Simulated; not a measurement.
# La started on a Hf site and an O vacancy in orthorhombic Pca2_1 HfO2, 95 atoms, charge +1

Aim: let the atoms about the defect relax, then read the frontier levels by PBEsol, HSE06 and r²SCAN.

Program: an electronic-structure code, PAW, plane waves. These are calculated values, not measurements.

1 further run of the same task is left out (set aside as unsound or not needed). Runs told in other sessions of the task aren't counted.

## (1) Starting point

95 atoms (31 Hf, 1 La, 63 O); a = 10.457 Å, b = 10.035 Å, c = 10.083 Å, α = 90.00°, β = 90.00°, γ = 90.00°. All atoms were shaken off their sites by about 0.02 Å along each axis; atoms next to an added one may be pushed further to make room. Defect site 1: (0.516, 0.634, 0.624). Defect site 2: (0.434, 0.464, 0.555).

The runs, in order: (2) PBEsol relaxation at the single k point (¼, ¼, ¼), on 1 × NVIDIA GB200 with 8 threads of Arm Neoverse-V2; (3) HSE06 single point at the single k point (¼, ¼, ¼), on 1 × NVIDIA GB200 with 8 threads of Arm Neoverse-V2; (4) r²SCAN single point at the single k point (¼, ¼, ¼), on 1 × NVIDIA GB200 with 8 threads of Arm Neoverse-V2.

## (2) Relaxing the atoms with PBEsol

The input, in.yaml:

```yaml
crystal:
  lattice:
    - [10.456577, 0.000000, 0.000000]
    - [0.000000, 10.034553, 0.000000]
    - [0.000000, 0.000000, 10.083143]
  atoms:
    - { symbol: Hf, position: [0.015755, 0.131583, 0.124922] }
    - { symbol: Hf, position: [0.014198, 0.132906, 0.621516] }
    - { symbol: Hf, position: [0.017075, 0.634471, 0.122481] }
    - { symbol: Hf, position: [0.013702, 0.640189, 0.627853] }
    - { symbol: Hf, position: [0.515295, 0.132427, 0.122999] }
    - { symbol: Hf, position: [0.515301, 0.136067, 0.621622] }
    - { symbol: Hf, position: [0.514995, 0.630681, 0.125529] }
    - { symbol: Hf, position: [0.482992, 0.367702, 0.371901] }
    - { symbol: Hf, position: [0.482116, 0.367431, 0.872557] }
    - { symbol: Hf, position: [0.483900, 0.867468, 0.369253] }
    - { symbol: Hf, position: [0.485775, 0.866940, 0.875322] }
    - { symbol: Hf, position: [0.985192, 0.367535, 0.377595] }
    - { symbol: Hf, position: [0.984991, 0.363176, 0.873265] }
    - { symbol: Hf, position: [0.983445, 0.866886, 0.373527] }
    - { symbol: Hf, position: [0.982891, 0.867365, 0.874806] }
    - { symbol: Hf, position: [0.267470, 0.368157, 0.124246] }
    - { symbol: Hf, position: [0.269513, 0.365974, 0.627714] }
    - { symbol: Hf, position: [0.269676, 0.863096, 0.125249] }
    - { symbol: Hf, position: [0.264579, 0.867215, 0.623330] }
    - { symbol: Hf, position: [0.767904, 0.365851, 0.122649] }
    - { symbol: Hf, position: [0.763389, 0.365533, 0.621914] }
    - { symbol: Hf, position: [0.769097, 0.868847, 0.123771] }
    - { symbol: Hf, position: [0.765530, 0.863953, 0.621067] }
    - { symbol: Hf, position: [0.233118, 0.131902, 0.369391] }
    - { symbol: Hf, position: [0.230877, 0.137587, 0.872093] }
    - { symbol: Hf, position: [0.230751, 0.632106, 0.372586] }
    - { symbol: Hf, position: [0.231775, 0.633167, 0.872887] }
    - { symbol: Hf, position: [0.733929, 0.131226, 0.377246] }
    - { symbol: Hf, position: [0.735604, 0.132240, 0.871559] }
    - { symbol: Hf, position: [0.731000, 0.629569, 0.372528] }
    - { symbol: Hf, position: [0.737432, 0.633778, 0.871651] }
    - { symbol: La, position: [0.517994, 0.630819, 0.622116] }
    - { symbol: O, position: [0.185455, 0.037604, 0.054295] }
    - { symbol: O, position: [0.180238, 0.035658, 0.553375] }
    - { symbol: O, position: [0.181605, 0.534031, 0.052593] }
    - { symbol: O, position: [0.184437, 0.532787, 0.554939] }
    - { symbol: O, position: [0.683977, 0.038671, 0.051824] }
    - { symbol: O, position: [0.684160, 0.034305, 0.555065] }
    - { symbol: O, position: [0.682394, 0.535534, 0.056501] }
    - { symbol: O, position: [0.684992, 0.538157, 0.553496] }
    - { symbol: O, position: [0.316556, 0.461290, 0.303792] }
    - { symbol: O, position: [0.315791, 0.466928, 0.804303] }
    - { symbol: O, position: [0.314821, 0.964040, 0.305153] }
    - { symbol: O, position: [0.316217, 0.964772, 0.806296] }
    - { symbol: O, position: [0.816459, 0.463835, 0.303758] }
    - { symbol: O, position: [0.818590, 0.465647, 0.804289] }
    - { symbol: O, position: [0.815936, 0.962152, 0.305178] }
    - { symbol: O, position: [0.814663, 0.964705, 0.804861] }
    - { symbol: O, position: [0.436550, 0.465828, 0.056788] }
    - { symbol: O, position: [0.434432, 0.961243, 0.054224] }
    - { symbol: O, position: [0.435117, 0.962191, 0.553937] }
    - { symbol: O, position: [0.930073, 0.462478, 0.058475] }
    - { symbol: O, position: [0.934955, 0.466417, 0.553166] }
    - { symbol: O, position: [0.936053, 0.963836, 0.055113] }
    - { symbol: O, position: [0.933722, 0.965509, 0.557509] }
    - { symbol: O, position: [0.065872, 0.035676, 0.305007] }
    - { symbol: O, position: [0.064149, 0.033550, 0.805138] }
    - { symbol: O, position: [0.066731, 0.533059, 0.303460] }
    - { symbol: O, position: [0.062966, 0.536637, 0.805996] }
    - { symbol: O, position: [0.570333, 0.035669, 0.304115] }
    - { symbol: O, position: [0.565526, 0.036897, 0.805053] }
    - { symbol: O, position: [0.567651, 0.537626, 0.303278] }
    - { symbol: O, position: [0.566095, 0.537283, 0.805314] }
    - { symbol: O, position: [0.382053, 0.230578, 0.249929] }
    - { symbol: O, position: [0.383570, 0.229697, 0.750268] }
    - { symbol: O, position: [0.382962, 0.731358, 0.252842] }
    - { symbol: O, position: [0.380886, 0.733531, 0.747920] }
    - { symbol: O, position: [0.884552, 0.231478, 0.246867] }
    - { symbol: O, position: [0.887635, 0.230024, 0.744381] }
    - { symbol: O, position: [0.884458, 0.728054, 0.249905] }
    - { symbol: O, position: [0.882516, 0.727308, 0.750747] }
    - { symbol: O, position: [0.132101, 0.270446, 0.252316] }
    - { symbol: O, position: [0.132551, 0.267539, 0.751655] }
    - { symbol: O, position: [0.136079, 0.767362, 0.248603] }
    - { symbol: O, position: [0.131855, 0.769251, 0.750260] }
    - { symbol: O, position: [0.631747, 0.267728, 0.249423] }
    - { symbol: O, position: [0.631540, 0.271542, 0.751517] }
    - { symbol: O, position: [0.630449, 0.769543, 0.253501] }
    - { symbol: O, position: [0.636270, 0.768017, 0.751890] }
    - { symbol: O, position: [0.115500, 0.269676, 0.498408] }
    - { symbol: O, position: [0.118014, 0.272430, 0.000162] }
    - { symbol: O, position: [0.115850, 0.771726, 0.499701] }
    - { symbol: O, position: [0.113433, 0.770317, 0.998610] }
    - { symbol: O, position: [0.617760, 0.273034, 0.499647] }
    - { symbol: O, position: [0.614799, 0.271006, 0.001321] }
    - { symbol: O, position: [0.615476, 0.767614, 0.497620] }
    - { symbol: O, position: [0.617722, 0.770325, 0.998647] }
    - { symbol: O, position: [0.366727, 0.231923, 0.499730] }
    - { symbol: O, position: [0.365737, 0.232034, 0.003510] }
    - { symbol: O, position: [0.366280, 0.729543, 0.496924] }
    - { symbol: O, position: [0.367858, 0.728706, 0.998701] }
    - { symbol: O, position: [0.868745, 0.229745, 0.495919] }
    - { symbol: O, position: [0.869932, 0.229588, 0.999827] }
    - { symbol: O, position: [0.868572, 0.732430, 0.497736] }
    - { symbol: O, position: [0.868469, 0.730502, 0.995973] }
  symmetry: { detect: false }
kpoints:
  mp_grid: { grid: [1, 1, 1], shift: [0.25, 0.25, 0.25] }
hamiltonian:
  xc: pbesol
total_charge: 1
scf:
  occupations: { method: fermi_dirac, width: 0.01 }
relax:
  f_tol: 0.03
  max_steps: 80
  escape_saddle: false
  adjacent_minimum: "off"
output:
  forces: true
  eigenvalues: true
  populations: true
  charged_corrections: { epsilon: 28 }
```

Started as:

```
> dft run in.yaml --threads 8 --pin off --max-ram 118750MiB --runs-dir r --events-out ev --progress --plain --backend cuda --devices 0, --max-vram 170GiB
```

From the report of the run (the log itself wasn't saved):

| item | value |
| --- | --- |
| plane waves | 20751 |
| k points | 1 |
| bands | 717 |
| electrons | 1194 |
| SCF iterations of the last step | 6 |
| free energy (eV) | -525224.0941 |
| E at zero smearing (eV) | -525224.0941 |
| Fermi energy (eV) | 16.613 |
| largest force (eV/Å) | 0.011 on atom 32 |
| monopole term (eV) | 0.072 |

Wall time 6.6 s (1 × NVIDIA GB200 with 8 threads of Arm Neoverse-V2, shared host); peak host memory 2.1 GiB.

The walk:

| accepted step | energy change (eV) | largest force component (eV/Å) | SCF cycles |
| --- | --- | --- | --- |
| 1 | 0.000 | 4.227 | 8 |
| 2 | -3.897 | 1.036 | 7 |
| 3 | -4.545 | 0.238 | 6 |
| 4 | -4.606 | 0.079 | 7 |
| 5 | -4.610 | 0.043 | 7 |
| 6 | -4.610 | 0.009 | 6 |

Largest shifts, less the median shift:

| atom | shift (Å) | dx | dy | dz |
| --- | --- | --- | --- | --- |
| O88 | 0.352 | 0.021 | 0.351 | 0.017 |
| O42 | 0.272 | 0.170 | 0.080 | -0.196 |
| O63 | 0.271 | 0.063 | -0.071 | 0.253 |
| Hf17 | 0.256 | -0.238 | -0.066 | 0.064 |
| La32 | 0.238 | -0.168 | -0.169 | 0.013 |
| Hf8 | 0.227 | 0.060 | -0.123 | -0.180 |
| O36 | 0.212 | 0.207 | 0.040 | -0.024 |
| O90 | 0.185 | -0.084 | 0.156 | -0.053 |

Neighbours of the placed atom La32, before and after:

| atom | before (Å) | after (Å) | own shift (Å) |
| --- | --- | --- | --- |
| O67 | 2.174 | 2.270 | 0.123 |
| O40 | 2.096 | 2.302 | 0.130 |
| O63 | 2.132 | 2.368 | 0.269 |
| O90 | 2.256 | 2.399 | 0.186 |
| O79 | 2.267 | 2.446 | 0.036 |
| O86 | 2.121 | 2.447 | 0.132 |
| O42 | 3.248 | 2.785 | 0.272 |
| O62 | 3.388 | 3.232 | 0.165 |

Top filled level 14.785 eV, lowest empty level 18.440 eV: 3.65 eV apart at the single k point (¼, ¼, ¼). This point lies off Γ, so the spacing can exceed the gap by much.

## (3) Single point with HSE06

The input, in.yaml:

```yaml
crystal:
  lattice:
    - [10.456577, 0.000000, 0.000000]
    - [0.000000, 10.034553, 0.000000]
    - [0.000000, 0.000000, 10.083143]
  atoms:
    - { symbol: Hf, position: [0.015816, 0.131953, 0.125388] }
    - { symbol: Hf, position: [0.010433, 0.128997, 0.624244] }
    - { symbol: Hf, position: [0.017467, 0.634656, 0.122711] }
    - { symbol: Hf, position: [0.016853, 0.634909, 0.623442] }
    - { symbol: Hf, position: [0.517717, 0.128329, 0.120100] }
    - { symbol: Hf, position: [0.515909, 0.138093, 0.625034] }
    - { symbol: Hf, position: [0.516603, 0.633700, 0.123219] }
    - { symbol: Hf, position: [0.488564, 0.355369, 0.353880] }
    - { symbol: Hf, position: [0.483637, 0.360990, 0.879868] }
    - { symbol: Hf, position: [0.483383, 0.867387, 0.372956] }
    - { symbol: Hf, position: [0.485123, 0.866274, 0.872560] }
    - { symbol: Hf, position: [0.983454, 0.366134, 0.373155] }
    - { symbol: Hf, position: [0.982031, 0.365557, 0.876042] }
    - { symbol: Hf, position: [0.982592, 0.864639, 0.372786] }
    - { symbol: Hf, position: [0.981641, 0.865365, 0.873090] }
    - { symbol: Hf, position: [0.263704, 0.366153, 0.125729] }
    - { symbol: Hf, position: [0.246575, 0.359317, 0.633965] }
    - { symbol: Hf, position: [0.267384, 0.864867, 0.122599] }
    - { symbol: Hf, position: [0.263489, 0.870250, 0.623788] }
    - { symbol: Hf, position: [0.769948, 0.366759, 0.123808] }
    - { symbol: Hf, position: [0.770779, 0.365788, 0.624325] }
    - { symbol: Hf, position: [0.766071, 0.864141, 0.123226] }
    - { symbol: Hf, position: [0.762331, 0.863080, 0.622212] }
    - { symbol: Hf, position: [0.232883, 0.132856, 0.375851] }
    - { symbol: Hf, position: [0.231852, 0.129588, 0.877516] }
    - { symbol: Hf, position: [0.233902, 0.635567, 0.368795] }
    - { symbol: Hf, position: [0.234285, 0.636700, 0.870999] }
    - { symbol: Hf, position: [0.733976, 0.131283, 0.374726] }
    - { symbol: Hf, position: [0.734013, 0.133145, 0.872449] }
    - { symbol: Hf, position: [0.734077, 0.634671, 0.373023] }
    - { symbol: Hf, position: [0.733980, 0.633746, 0.876522] }
    - { symbol: La, position: [0.501811, 0.613949, 0.623238] }
    - { symbol: O, position: [0.182707, 0.033936, 0.055566] }
    - { symbol: O, position: [0.183893, 0.041334, 0.556643] }
    - { symbol: O, position: [0.185567, 0.534285, 0.050526] }
    - { symbol: O, position: [0.204051, 0.536719, 0.552436] }
    - { symbol: O, position: [0.684023, 0.033308, 0.052367] }
    - { symbol: O, position: [0.683675, 0.040260, 0.557355] }
    - { symbol: O, position: [0.687839, 0.538889, 0.066994] }
    - { symbol: O, position: [0.694370, 0.530305, 0.550410] }
    - { symbol: O, position: [0.320018, 0.464343, 0.306174] }
    - { symbol: O, position: [0.331936, 0.474896, 0.784753] }
    - { symbol: O, position: [0.315105, 0.966400, 0.300576] }
    - { symbol: O, position: [0.317377, 0.968759, 0.803930] }
    - { symbol: O, position: [0.817109, 0.463038, 0.305256] }
    - { symbol: O, position: [0.820180, 0.465022, 0.804947] }
    - { symbol: O, position: [0.815752, 0.963898, 0.304453] }
    - { symbol: O, position: [0.815166, 0.963049, 0.804587] }
    - { symbol: O, position: [0.435599, 0.458240, 0.062264] }
    - { symbol: O, position: [0.433373, 0.962538, 0.052131] }
    - { symbol: O, position: [0.428531, 0.977589, 0.547649] }
    - { symbol: O, position: [0.935616, 0.464546, 0.054111] }
    - { symbol: O, position: [0.943362, 0.461521, 0.556339] }
    - { symbol: O, position: [0.934251, 0.962923, 0.055549] }
    - { symbol: O, position: [0.931866, 0.961960, 0.553163] }
    - { symbol: O, position: [0.067323, 0.036606, 0.308097] }
    - { symbol: O, position: [0.065264, 0.032679, 0.803763] }
    - { symbol: O, position: [0.068014, 0.534850, 0.302640] }
    - { symbol: O, position: [0.075650, 0.528031, 0.797745] }
    - { symbol: O, position: [0.566550, 0.037176, 0.302764] }
    - { symbol: O, position: [0.564871, 0.038785, 0.803489] }
    - { symbol: O, position: [0.560606, 0.537571, 0.317894] }
    - { symbol: O, position: [0.571964, 0.530131, 0.830321] }
    - { symbol: O, position: [0.381355, 0.222784, 0.246873] }
    - { symbol: O, position: [0.376967, 0.231079, 0.748821] }
    - { symbol: O, position: [0.382804, 0.730054, 0.247354] }
    - { symbol: O, position: [0.373755, 0.741665, 0.753285] }
    - { symbol: O, position: [0.883014, 0.228776, 0.250062] }
    - { symbol: O, position: [0.882079, 0.228179, 0.750845] }
    - { symbol: O, position: [0.883079, 0.729050, 0.248667] }
    - { symbol: O, position: [0.883326, 0.727677, 0.747824] }
    - { symbol: O, position: [0.133833, 0.269502, 0.253292] }
    - { symbol: O, position: [0.126846, 0.265042, 0.755548] }
    - { symbol: O, position: [0.131677, 0.771465, 0.246986] }
    - { symbol: O, position: [0.130071, 0.770024, 0.747981] }
    - { symbol: O, position: [0.634118, 0.267927, 0.245224] }
    - { symbol: O, position: [0.631737, 0.274047, 0.748340] }
    - { symbol: O, position: [0.631435, 0.768584, 0.247196] }
    - { symbol: O, position: [0.632908, 0.768936, 0.751975] }
    - { symbol: O, position: [0.111718, 0.267374, 0.502459] }
    - { symbol: O, position: [0.116001, 0.269680, 0.003162] }
    - { symbol: O, position: [0.114507, 0.768023, 0.498378] }
    - { symbol: O, position: [0.118810, 0.768800, 0.996772] }
    - { symbol: O, position: [0.611912, 0.276012, 0.497221] }
    - { symbol: O, position: [0.618934, 0.267777, 0.999399] }
    - { symbol: O, position: [0.621701, 0.778612, 0.494469] }
    - { symbol: O, position: [0.617985, 0.770400, 0.999895] }
    - { symbol: O, position: [0.368603, 0.266862, 0.501263] }
    - { symbol: O, position: [0.365258, 0.229464, 0.999995] }
    - { symbol: O, position: [0.358046, 0.745068, 0.491492] }
    - { symbol: O, position: [0.369949, 0.726381, 0.999166] }
    - { symbol: O, position: [0.865204, 0.229719, 0.499482] }
    - { symbol: O, position: [0.867649, 0.228553, 0.999700] }
    - { symbol: O, position: [0.867799, 0.727603, 0.498859] }
    - { symbol: O, position: [0.868902, 0.728999, 0.999764] }
  symmetry: { detect: false }
kpoints:
  mp_grid: { grid: [1, 1, 1], shift: [0.25, 0.25, 0.25] }
hamiltonian:
  xc: hse06
total_charge: 1
scf:
  occupations: { method: fermi_dirac, width: 0.01 }
output:
  forces: true
  eigenvalues: true
  populations: true
  charged_corrections: { epsilon: 28 }
  eigenstates: { kpoints: [[0.25, 0.25, 0.25]], e_range: [-6.0, 6.0], localisation: true }
```

Started as:

```
> dft run in.yaml --threads 8 --pin off --max-ram 118750MiB --runs-dir r --events-out ev --progress --plain --backend cuda --devices 0, --max-vram 170GiB
```

From the report of the run (the log itself wasn't saved):

| item | value |
| --- | --- |
| plane waves | 20751 |
| k points | 1 |
| bands | 717 |
| electrons | 1194 |
| SCF iterations | 21 |
| outer exchange loops | 3 |
| free energy (eV) | -529556.9569 |
| E at zero smearing (eV) | -529556.9569 |
| Fermi energy (eV) | 16.452 |
| largest force (eV/Å) | 0.170 on atom 9 |
| monopole term (eV) | 0.072 |

It took 50 s on 1 × NVIDIA GB200 with 8 threads of Arm Neoverse-V2, shared host; peak host memory 5 GiB.

At the single k point (¼, ¼, ¼) the filled levels end at 13.847 eV and the empty ones begin at 19.057 eV, a spacing of 5.21 eV. This point lies off Γ, so the spacing can exceed the gap by much.

Frontier states and how far they spread:

| level (eV) | spin | filling | atoms sharing it | main element | its share | largest atom |
| --- | --- | --- | --- | --- | --- | --- |
| -0.23 | both | 2.00 | 25.5 | O | 0.95 | O43 (0.11) |
| -0.20 | both | 2.00 | 20.9 | O | 0.95 | O38 (0.14) |
| -0.19 | both | 2.00 | 28.6 | O | 0.95 | O54 (0.11) |
| -0.13 | both | 2.00 | 19.1 | O | 0.95 | O39 (0.17) |
| -0.10 | both | 2.00 | 33.2 | O | 0.95 | – |
| -0.03 | both | 2.00 | 23.7 | O | 0.96 | O41 (0.11) |
| 0.00 | both | 2.00 | 23.4 | O | 0.96 | O44 (0.10) |
| 5.21 | both | 0.00 | 9.5 | O | 0.44 | La32 (0.20) |

On these atoms HSE06 leaves forces up to 0.17 eV/Å (on Hf9), as they were relaxed at another level of theory (and may have been on other k points).

## (4) r²SCAN single point

Edit in.yaml of step 3 so:

```diff
@@ -105,3 +105,3 @@
 hamiltonian:
-  xc: hse06
+  xc: r2scan
 total_charge: 1
```

Started as:

```
> dft run in.yaml --threads 8 --pin off --max-ram 118750MiB --runs-dir r --events-out ev --progress --plain --backend cuda --devices 0, --max-vram 170GiB
```

Only the run's report was kept, not its log:

| item | value |
| --- | --- |
| plane waves | 26847 |
| k points | 1 |
| bands | 717 |
| electrons | 1194 |
| SCF iterations | 11 |
| free energy (eV) | -530020.8812 |
| E at zero smearing (eV) | -530020.8812 |
| Fermi energy (eV) | 16.652 |
| largest force (eV/Å) | 0.297 on atom 32 |
| monopole term (eV) | 0.072 |

It took 4.9 s on 1 × NVIDIA GB200 with 8 threads of Arm Neoverse-V2, shared host; peak host memory 3.7 GiB.

Top filled level 14.563 eV, lowest empty level 18.739 eV: 4.18 eV apart at the single k point (¼, ¼, ¼). This point lies off Γ, so the spacing can exceed the gap by much.

The states next to the gap (eigenstates.tsv), from the top filled level:

| level (eV) | spin | filling | atoms sharing it | main element | its share | largest atom |
| --- | --- | --- | --- | --- | --- | --- |
| -0.21 | both | 2.00 | 25.1 | O | 0.95 | O43 (0.11) |
| -0.20 | both | 2.00 | 18.2 | O | 0.95 | O38 (0.17) |
| -0.18 | both | 2.00 | 22.4 | O | 0.95 | O54 (0.15) |
| -0.13 | both | 2.00 | 17.7 | O | 0.95 | O39 (0.18) |
| -0.10 | both | 2.00 | 31.2 | O | 0.94 | – |
| -0.02 | both | 2.00 | 21.4 | O | 0.96 | O41 (0.13) |
| 0.00 | both | 2.00 | 24.5 | O | 0.96 | – |
| 4.18 | both | 0.00 | 9.3 | O | 0.42 | La32 (0.21) |

On these atoms r²SCAN leaves forces up to 0.30 eV/Å (on La32), as they were relaxed at another level of theory (and may have been on other k points).

## (5) What came out

| level | time | top filled to lowest empty (eV) |
| --- | --- | --- |
| PBEsol, relaxation | 6.6 s (GPU) | 3.65 |
| HSE06 | 50 s (GPU) | 5.21 |
| r²SCAN | 4.9 s (GPU) | 4.18 |

```
     quantity                             value
   relaxation  6 recorded steps, 4.61 eV gained
largest shift                      0.35 Å (O88)
```

**Reading.** Relaxation gains 4.61 eV, with shifts up to 0.35 Å (O88). At the same k points, PBEsol gives a spacing 1.56 eV smaller and r²SCAN gives a spacing 1.03 eV smaller than the 5.21 eV of HSE06. In a defect cell this spacing can involve defect levels, so it need not be the gap. The HSE06 single point took about 10 times as long as the r²SCAN one on the same kind of device.
